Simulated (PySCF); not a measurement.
# C3H4F3NO: a tour of settings, part 2 of 2

PySCF 2.14.0. Atoms count from 0. The steps go on from the part before.

### 6 Spin-spin couplings: KT2/pcJ-1

The job: settings as JSON, then the geometry in Å.

```
{"job": {"kind": "j", "xc": "KT2", "basis": "pcJ-1", "scf": {"conv": 1e-08}}, "charge": 0, "multiplicity": 1}
C     -1.708901    -0.509571    -0.289934
C     -0.396070    -0.124468     0.311245
N     -0.035808    -0.010196     1.500741
O      0.521741     0.144109    -0.695013
C      1.758612     0.517978    -0.358128
F      2.444431     0.716055    -1.483816
F      1.811237     1.658741     0.329380
F      2.427756    -0.396114     0.344309
H     -2.363442    -0.932049     0.466717
H     -2.175880     0.374357    -0.720472
H     -1.547617    -1.226897    -1.090241
H     -0.734861    -0.212631     2.203313
```

Level: KT2/pcJ-1 indirect spin-spin coupling, non-relativistic, gas phase.

Standard output:

```text
final grid: 112128 points
cycle   1  E = -553.8663143452  dE =  1.389e+00  |g| = 1.306e+00  |ddm| = 2.963e+00
cycle   2  E = -553.2766424670  dE =  5.897e-01  |g| = 2.303e+00  |ddm| = 1.901e+00
cycle   3  E = -554.1204278572  dE = -8.438e-01  |g| = 3.029e-01  |ddm| = 1.334e+00
cycle   4  E = -554.1348996130  dE = -1.447e-02  |g| = 1.733e-01  |ddm| = 3.229e-01
cycle   5  E = -554.1408985851  dE = -5.999e-03  |g| = 4.043e-02  |ddm| = 1.357e-01
cycle   6  E = -554.1412288916  dE = -3.303e-04  |g| = 9.134e-03  |ddm| = 3.448e-02
cycle   7  E = -554.1412421416  dE = -1.325e-05  |g| = 3.559e-03  |ddm| = 7.010e-03
cycle   8  E = -554.1412440625  dE = -1.921e-06  |g| = 9.536e-04  |ddm| = 2.382e-03
cycle   9  E = -554.1412442271  dE = -1.645e-07  |g| = 3.371e-04  |ddm| = 8.675e-04
cycle  10  E = -554.1412442490  dE = -2.190e-08  |g| = 6.926e-05  |ddm| = 2.415e-04
cycle  11  E = -554.1412442495  dE = -5.577e-10  |g| = 3.487e-05  |ddm| = 5.122e-05
converged SCF energy = -554.1412442495

Indirect spin-spin couplings (Hz)
  i      j    bonds     total        FC       PSO       DSO        SD
  0 C    1 C    1     36.211    37.412    -1.486     0.285         -
  0 C    2 N    2      4.871     4.350     0.574     0.030    -0.083
  0 C    3 O    2    -17.660   -18.003     0.374    -0.031         -
  0 C    4 C    3      3.743     3.665     0.132    -0.054         -
  0 C    5 F    4      2.143     1.798     0.457    -0.251     0.139
  0 C    6 F    4      2.069     2.174     0.122    -0.232     0.005
  0 C    7 F    4      2.020     2.065     0.176    -0.235     0.014
  0 C    8 H    1    135.372   133.706     0.984     0.682         -
  0 C    9 H    1    128.197   126.462     1.035     0.699         -
  0 C   10 H    1    130.095   128.435     0.951     0.709         -
  0 C   11 H    3      3.975     4.161    -0.141    -0.045         -
  1 C    2 N    1     -5.495    -9.387     5.967    -0.100    -1.974
  1 C    3 O    1     33.419    30.455     3.167    -0.202         -
  1 C    4 C    2     -2.769    -2.659    -0.184     0.074         -
  1 C    5 F    3      2.275    -0.596     1.769    -0.417     1.519
  1 C    6 F    3     -2.912    -2.125    -0.768     0.041    -0.061
  1 C    7 F    3     -2.976    -2.164    -0.782     0.041    -0.071
  1 C    8 H    2      0.458     0.725    -0.332     0.065         -
  1 C    9 H    2     -8.821    -8.847    -0.084     0.110         -
  1 C   10 H    2     -9.480    -9.451    -0.118     0.089         -
  1 C   11 H    2      7.881    10.457    -2.056    -0.520         -
  2 N    3 O    2      2.768     3.605    -1.453    -0.002     0.618
  2 N    4 C    3      0.302     0.276     0.085    -0.042    -0.017
  2 N    5 F    4     -5.025    -4.425    -0.455     0.158    -0.303
  2 N    6 F    4     -8.065    -8.570     0.205    -0.101     0.402
  2 N    7 F    4     -8.124    -8.635     0.199    -0.102     0.414
  2 N    8 H    3      0.364     0.082     0.186     0.036     0.060
  2 N    9 H    3     -1.295    -1.294    -0.108     0.154    -0.047
  2 N   10 H    3     -0.580    -0.652    -0.125     0.196    -0.000
  2 N   11 H    1    -62.215   -60.080    -1.602    -0.308    -0.224
  3 O    4 C    1     31.349    27.530     4.099    -0.280         -
  3 O    5 F    2    -23.913   -30.025     7.208    -0.078    -1.018
  3 O    6 F    2     13.773    10.993     7.448    -0.004    -4.665
  3 O    7 F    2     13.629    10.921     7.369    -0.004    -4.657
  3 O    8 H    3    -12.225   -12.289    -0.136     0.199         -
  3 O    9 H    3      1.472     1.483     0.065    -0.076         -
  3 O   10 H    3     -0.729    -0.706     0.153    -0.176         -
  3 O   11 H    3     -7.723    -8.096     0.021     0.352         -
  4 C    5 F    1   -360.814  -332.351   -37.409     1.633     7.313
  4 C    6 F    1   -397.703  -367.520   -38.491     1.678     6.630
  4 C    7 F    1   -397.862  -367.566   -38.580     1.678     6.605
  4 C    8 H    4      2.882     2.872     0.293    -0.283         -
  4 C    9 H    4     -0.477    -0.506     0.191    -0.162         -
  4 C   11 H    4     -0.794    -0.763     0.348    -0.379         -
  5 F    6 F    2    -88.096   -50.073   -89.072    -0.243    51.292
  5 F    7 F    2    -88.545   -50.443   -89.230    -0.244    51.372
  5 F    8 H    5      0.774     0.621     1.266    -1.226     0.113
  5 F    9 H    5     -0.292    -0.312     0.755    -0.700    -0.036
  5 F   10 H    5     -0.415    -0.464     0.632    -0.524    -0.059
  5 F   11 H    5      4.963     5.157     1.773    -1.898    -0.069
  6 F    7 F    2   -115.494   -57.477  -106.941    -0.148    49.072
  6 F    8 H    5     -0.293    -0.190     0.932    -1.018    -0.018
  6 F    9 H    5      1.064     1.163     0.371    -0.416    -0.053
  6 F   10 H    5     -0.301    -0.395     1.157    -1.164     0.100
  6 F   11 H    5      1.342     1.546     1.237    -1.216    -0.224
  7 F    8 H    5     -0.215    -0.136     0.814    -0.873    -0.020
  7 F   10 H    5      0.727     0.791     0.521    -0.548    -0.038
  7 F   11 H    5      1.312     1.525     1.243    -1.221    -0.235
  8 H    9 H    2    -18.105   -18.234     2.793    -2.664         -
  8 H   10 H    2    -15.599   -15.710     2.820    -2.709         -
  8 H   11 H    4     -0.546    -0.437    -1.593     1.484         -
  9 H   10 H    2    -22.779   -22.945     2.620    -2.454         -
  9 H   11 H    4     -3.070    -2.928     0.873    -1.015         -
 10 H   11 H    4     -1.386    -1.232     1.427    -1.581         -
```

Wall time 92 s (1 thread, shared host).

In short: J(C4,F5) -385.5 Hz, J(C0,H8) 131.2 Hz, J(F5,F6) -97.4 Hz (means over like pairs).

### 7 Run by run: electronic excitations

Excitations and ground-state properties, with basis size and wall time:

```csv
run,lowest singlet (eV),brightest (eV),f,gap (eV),α (Å³),μ (D),functions,time
mPW1PW91/pcseg-1 in dichloromethane,6.37,9.95,0.308,8.44,7.33,4.97,132,40 s
PW91/pcSseg-0,5.80,7.70,0.059,5.28,5.49,4.38,80,29 s
```

### 8 Comparing the runs: spin-spin couplings

Couplings (Hz), each a mean over the pairs like the one named, with basis size and wall time:

```
           run   C4–F5  C0–H8  N2–H11  F5–F6  C0–C1  C1–N2  H8–H9  functions  time
PBE0/6-31++G**  -218.7  146.0   -69.4   67.0   66.6  -22.0  -17.6        168  73 s
     KT2/pcJ-1  -385.5  131.2   -62.2  -97.4   36.2   -5.5  -18.8        256  92 s
```

### 9 Summary of results

What follows sums up all 2 parts.

| quantity | value |
| --- | --- |
| 13C shifts against TMS (WP04/pcJ-1) | 171.1, 135.0, 24.7 ppm |
| 1H shifts against TMS (WP04/pcJ-1, means over atoms taken as alike) | 9.38, 2.14 ppm |
| 15N shifts against NH3 (WP04/pcJ-1) | 283.4 ppm |
| 17O shifts against H2O (WP04/pcJ-1) | 207.5 ppm |
| 19F shifts against CFCl3 (WP04/pcJ-1, means over atoms taken as alike) | -68.0 ppm |
| lowest singlet (mPW1PW91/pcseg-1) | 6.37 eV (195 nm), f = 0.002 |
| brightest single state of those computed | state 7, 9.95 eV, f = 0.308 |
| lowest triplet | 5.46 eV |
| largest coupling of the table (PBE0/6-31++G**) | 1J(C,F) C4–F5, -218.7 Hz |
| range of the lowest singlet | 5.80 to 6.37 eV |
| range of J(C4,F5), mean over like pairs | -385.5 to -218.7 Hz |

In words: Single values in the summary come from the first run of each kind that ended normally (WP04/pcJ-1; mPW1PW91/pcseg-1; PBE0/6-31++G**), which need not be the best level. At WP04/pcJ-1: Shielding is most anisotropic at N2 (span 508 ppm, paramagnetic term -359 ppm). The first singlet state (HOMO→LUMO 0.99) lies at 6.37 eV and is weak; of the 12 states computed, the strongest absorption comes from state 7 at 9.95 eV. The lowest triplet lies 0.90 eV below the lowest singlet. The basis of mPW1PW91/pcseg-1 has no diffuse functions, so Rydberg states are missing and the high states are unreliable. In the run at PBE0/6-31++G**, the largest coupling of the table is C4–F5 (mean over like pairs), -218.7 Hz, of which the Fermi-contact term gives -193.0 Hz. Density functionals describe couplings to fluorine poorly, F–F couplings above all, so those rows are rough. The lowest singlet runs from 5.80 eV (PW91/pcSseg-0) to 6.37 eV (mPW1PW91/pcseg-1 in dichloromethane), while the orbital gap spans 5.28 to 8.44 eV. The lowest state need not be the same one in every run. The runs solved for a few states only, so the brightest column depends on that window. The coupling C4–F5, as a mean over pairs of its kind, runs from -385.5 Hz (KT2/pcJ-1) to -218.7 Hz (PBE0/6-31++G**). Couplings from bases without tight functions are rough.
